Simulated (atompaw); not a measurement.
**Magnesium: generating and testing a PAW (atompaw) potential**

Aim: build the potential from the settings below, then test how well it stands in for the atom: scattering, ghost states and the plane-wave cutoff that it needs.

Program: atompaw 4.2.0.5. Reference atom: PBEsol, scalar-relativistic, spherical and spin-unpolarised. All values are calculated.

1 further run of the same task is left out (it didn't finish).

## 1. The design

The settings as typed:

```json
{
 "element": "magnesium (Mg, Z = 12)",
 "type": "PAW",
 "frozen core": "[He] 2s2",
 "valence charge": "8",
 "reference configuration": "2p6 3s1.75 3p0.25",
 "partial waves": "3s (bound): rc 2.80 bohr; 3s channel at 1.76 Ry: rc 2.80 bohr; 2p (bound): rc 0.90 bohr; 3p (bound): rc 2.80 bohr",
 "local potential": "ultrasoft scheme with l = 2 at 1 Ry, radius 2.00 bohr",
 "core correction": "smooth core density matched at 2.30 bohr",
 "augmentation charge": "besselshape compensation charge, radius 2.60 bohr; PAW radius 2.80 bohr; waves and projectors: custom rrkj vanderbiltortho"
}
```

The nodes and maxima of the atom's own shells, from an earlier all-electron run, set the scale for the radii.

All-electron outer shells of the reference configuration (PBEsol, scalar-relativistic, ld1.x):

| shell | level (eV) | outermost node (bohr) | outermost maximum (bohr) |
| --- | --- | --- | --- |
| 1s | -1257.20 | – | 0.09 |
| 2s | -80.14 | 0.18 | 0.55 |
| 2p | -47.09 | – | 0.48 |
| 3s | -4.94 | 0.90 | 2.53 |
| 3p | -1.52 | 0.96 | 3.46 |

## 2. Generating the potential

Contents of Mg.input:

```
Mg 12
GGA-PBESOL scalarrelativistic loggrid 1500 logderivrange -5 5 251
3 3 0 0 0 0
3 0 1.75
3 1 0.25
0 0 0
c
c
v
v
v
1
2.80 2.60 2.00 2.30
y
1.76
n
n
custom rrkj vanderbiltortho besselshape
2 1 ultrasoft
2.80
2.80
0.90
2.80
PWSCFOUT
UPFDX 0.0125d0 UPFXMIN -7.d0 UPFZMESH 12.d0
END
```

The run is started by

```sh
$ atompaw < Mg.input > Mg.log
```

The output, the file Mg (summary file):

```text
 Completed calculations for Mg (AE)

 Exchange-correlation type: GGA, Perdew-Burke-Ernzerhof modified (PBEsol)

 Radial integration grid is logarithmic 
 r0 =   6.5145318E-04 h =   7.8174382E-03   n =      1500 rmax =   8.0000000E+01

 Scalar relativistic calculation

 AEatom converged in  31 iterations
   nz     =  12.00
   delta  =       2.731496911794E-17

 All Electron Orbital energies:         
  n  l      occupancy      energy
  1  0      2.0000000E+00 -9.2402286E+01
  2  0      2.0000000E+00 -5.8901263E+00
  3  0      1.7500000E+00 -3.6319453E-01
  2  1      6.0000000E+00 -3.4613027E+00
  3  1      2.5000000E-01 -1.1142771E-01

 Total energy
   Total                    :     -399.61830204257791

 ---
 Completed calculations for Mg (SC)

 Exchange-correlation type: GGA, Perdew-Burke-Ernzerhof modified (PBEsol)

 Radial integration grid is logarithmic 
 r0 =   6.5145318E-04 h =   7.8174382E-03   n =      1500 rmax =   8.0000000E+01

 Scalar relativistic calculation

 SCatom converged in   1 iterations
   nz     =  12.00
   delta  =       3.229670805856E-18

 Valence Electron Orbital energies:         
  n  l      occupancy      energy
   3  0      1.7500000E+00 -3.6319453E-01
   2  1      6.0000000E+00 -3.4613027E+00
   3  1      2.5000000E-01 -1.1142771E-01

 Total energy
   Total                    :     -399.61830204259121
   Valence                  :      -94.34834138332100

 PAW parameters: 
       lmax =            1
         rc =    2.8177538905063462     
        irc =         1072
   rc_shape =    2.6058186691693739     
    rc_vloc =    2.0131443551698034     
    rc_core =    2.2993686233087440     
   Vloc: Non norm-conserving form with l= 2;e=   1.0000E+00
   Projector type: RRKJ pseudization + Vanderbilt ortho.
   Bessel compensation charge shape zeroed at   2.6058E+00

 Number of basis functions     4
 No.   n  nodes  l      Energy         Cp coeff         Occ
  1    3    2    0   -0.3631945E+00  0.1804447E+02  0.1750000E+01
  2  999    3    0    0.1760000E+01  0.8995147E+00  0.0000000E+00
  3    2    0    1   -0.3461303E+01 -0.1737945E+00  0.6000000E+01
  4    3    1    1   -0.1114277E+00  0.1362116E+02  0.2500000E+00

 Eigenvalues of overlap operator (in the basis of projectors):
    1        1.61605520E-01
    2        8.63393511E-01
    3        1.27017638E+01
    4        1.24710921E+02

 Orbital leakage outside PAW augmentation regions
   orb  is_core?  %out_of_sphere
   1 0    T           0.00
   2 0    T           0.01
   3 0    F          54.25
   2 1    F           0.04
   3 1    F          80.15

 Summary of PAW energies
   Total valence energy     :    -94.34733268110492
   Smooth energy            :     23.98317095240190
   One center               :   -118.33050363350682
   Smooth kinetic           :     46.96187039029808
   Vloc energy              :    -17.23465404778045
   Smooth exch-corr         :     -8.02775225228113
   One-center xc            :    -23.70228420853635
```

Run time: 1.9 s. Hardware: 1 thread, shared host.

All-electron and pseudo partial waves u(r) = r·R(r), from the program's wave files:

```
r (bohr)   2p AE   2p PS
   0.108  0.3354  0.0933
   0.215  0.7647  0.3340
   0.323  1.0341  0.6356
   0.431  1.1418  0.8925
   0.538  1.1391  1.0332
   0.646  1.0728  1.0482
   0.754  0.9748  0.9738
   0.862  0.8650  0.8651
   0.969  0.7561  0.7561
   1.077  0.6521  0.6521
   1.185  0.5575  0.5575
   1.292  0.4740  0.4740
   1.400  0.4003  0.4003
   1.508  0.3366  0.3366
   1.615  0.2826  0.2826
   1.723  0.2363  0.2363
   1.831  0.1973  0.1973
   1.938  0.1648  0.1648
   2.046  0.1372  0.1372
   2.154  0.1142  0.1142
   2.262  0.0949  0.0949
   2.369  0.0789  0.0789
   2.477  0.0655  0.0655
   2.585  0.0543  0.0543
   2.692  0.0450  0.0450
   2.800  0.0373  0.0373
```

## 3. Logarithmic derivatives

Taken from the files of the generation run. The phase is arctan(r·u′/u) with u = r·R, unwrapped, with energies in Ry. A pole is an energy at which the radial function vanishes at the test radius. The pseudo phase is shifted by a multiple of π to meet the all-electron one at the reference energy. Levels narrower than the energy grid can be missing from the poles. n/a: a narrow level or a reset projector energy made the automatic matching unsafe. The last column is the largest difference on the grid between −1 and +1 Ry.

| channel | radius (bohr) | reference (Ry) | poles AE | poles PS | window around the reference with phases within 0.05 rad (Ry) | largest difference near zero (rad) |
| --- | --- | --- | --- | --- | --- | --- |
| s | 2.82 | -0.36 | 0.97 | 0.96, 4.29 | below 3.0 | 0.001 |
| p | 2.82 | -0.11 | 1.66 | 1.57 | n/a | n/a |

Phases (rad) along the scan:

```
E (Ry)    p AE    p PS    s AE    s PS
 -5.00   1.405   1.404   1.400   1.399
 -4.52   1.395   1.394   1.389   1.388
 -4.04   1.383   1.382   1.376   1.375
 -3.56   1.353   1.352   1.360   1.359
 -3.08  -1.782  -1.782   1.339   1.338
 -2.60  -1.806  -1.807   1.311   1.310
 -2.12  -1.837  -1.838   1.269   1.268
 -1.64  -1.881  -1.882   1.199   1.198
 -1.16  -1.954  -1.955   1.055   1.054
 -0.68  -2.100  -2.101   0.603   0.603
 -0.20  -2.526  -2.526  -0.772  -0.772
  0.28  -3.780  -3.786  -1.348  -1.348
  0.76  -4.420  -4.430  -1.525  -1.526
  1.24  -4.620  -4.633  -1.621  -1.621
  1.72  -4.723  -4.742  -1.697  -1.697
  2.20  -4.799  -4.830  -1.782  -1.782
  2.68  -4.877  -4.936  -1.913  -1.923
  3.16  -4.986  -5.136  -2.220  -2.344
  3.64  -5.217  -5.841  -3.251  -3.986
  4.12  -6.041  -7.183  -4.169  -4.601
  4.60  -7.228  -7.557  -4.434  -4.961
```

## 4. Plane-wave convergence, by spherical Bessel functions

A separate test, outside the generator: the pseudo-atom's Hamiltonian at the reference potential is diagonalised in spherical Bessel functions j_l(qr) that vanish at 20 bohr, with q² up to the cutoff.

All-electron valence levels (Ry): 3s -0.3632, 2p -3.4613, 3p -0.1114. The lowest levels of each channel (Ry) by cutoff; the last column sums, over occupied levels, occupation times the distance from the level at 400 Ry. A positive value at high cutoff is not a bound level.

```
cutoff (Ry)     s #1     p #1     p #2    d #1    f #1  Σ f·Δε (mRy)
          8  -0.3632  -0.1114   0.0332  0.0431  0.0976       20099.2
         15  -0.3632  -0.1114   0.0332  0.0431  0.0976       20099.1
         30  -0.3632  -2.0564  -0.1114  0.0431  0.0976        8429.4
         45  -0.3632  -3.0972  -0.1114  0.0431  0.0976        2184.6
         70  -0.3632  -3.4250  -0.1114  0.0431  0.0976         217.8
        100  -0.3632  -3.4601  -0.1114  0.0431  0.0976           7.0
        160  -0.3632  -3.4610  -0.1114  0.0431  0.0976           1.4
        180  -0.3632  -3.4611  -0.1114  0.0431  0.0976           0.7
        230  -0.3632  -3.4612  -0.1114  0.0431  0.0976           0.4
        400  -0.3632  -3.4613  -0.1114  0.0431  0.0976           0.0
```

The sum stays within 10 mRy from 100 Ry and within 1 mRy from 180 Ry. The sum leaves out empty levels, which can need more. Ghost test: no level below the all-electron spectrum of its channel (s, p, d, f tested).

## 5. Summary of results

```
                                                quantity                     value
               cutoffs for 10 and 1 mRy, occupied levels         100 Ry and 180 Ry
                                            bound ghosts                none found
largest phase difference near zero energy, channels read                 0.001 rad
         lowest eigenvalue of the overlap (Bessel basis)                 0.588 (p)
        share of valence orbitals outside the PAW sphere  3s 54 %, 2p 0 %, 3p 80 %
                                                UPF file                   written
```

**Reading.** The potential is hard: the looser tolerance needs 100 Ry. The slowest occupied level is 2p: taken alone it needs 110 Ry to come within 1 mRy, against 6 Ry or less for 3s. No bound ghost shows below the valence levels. Near zero energy the phases of the channels with partial waves that could be evaluated agree within 0.001 rad. These are tests on the free atom; a crystal test is still owed.
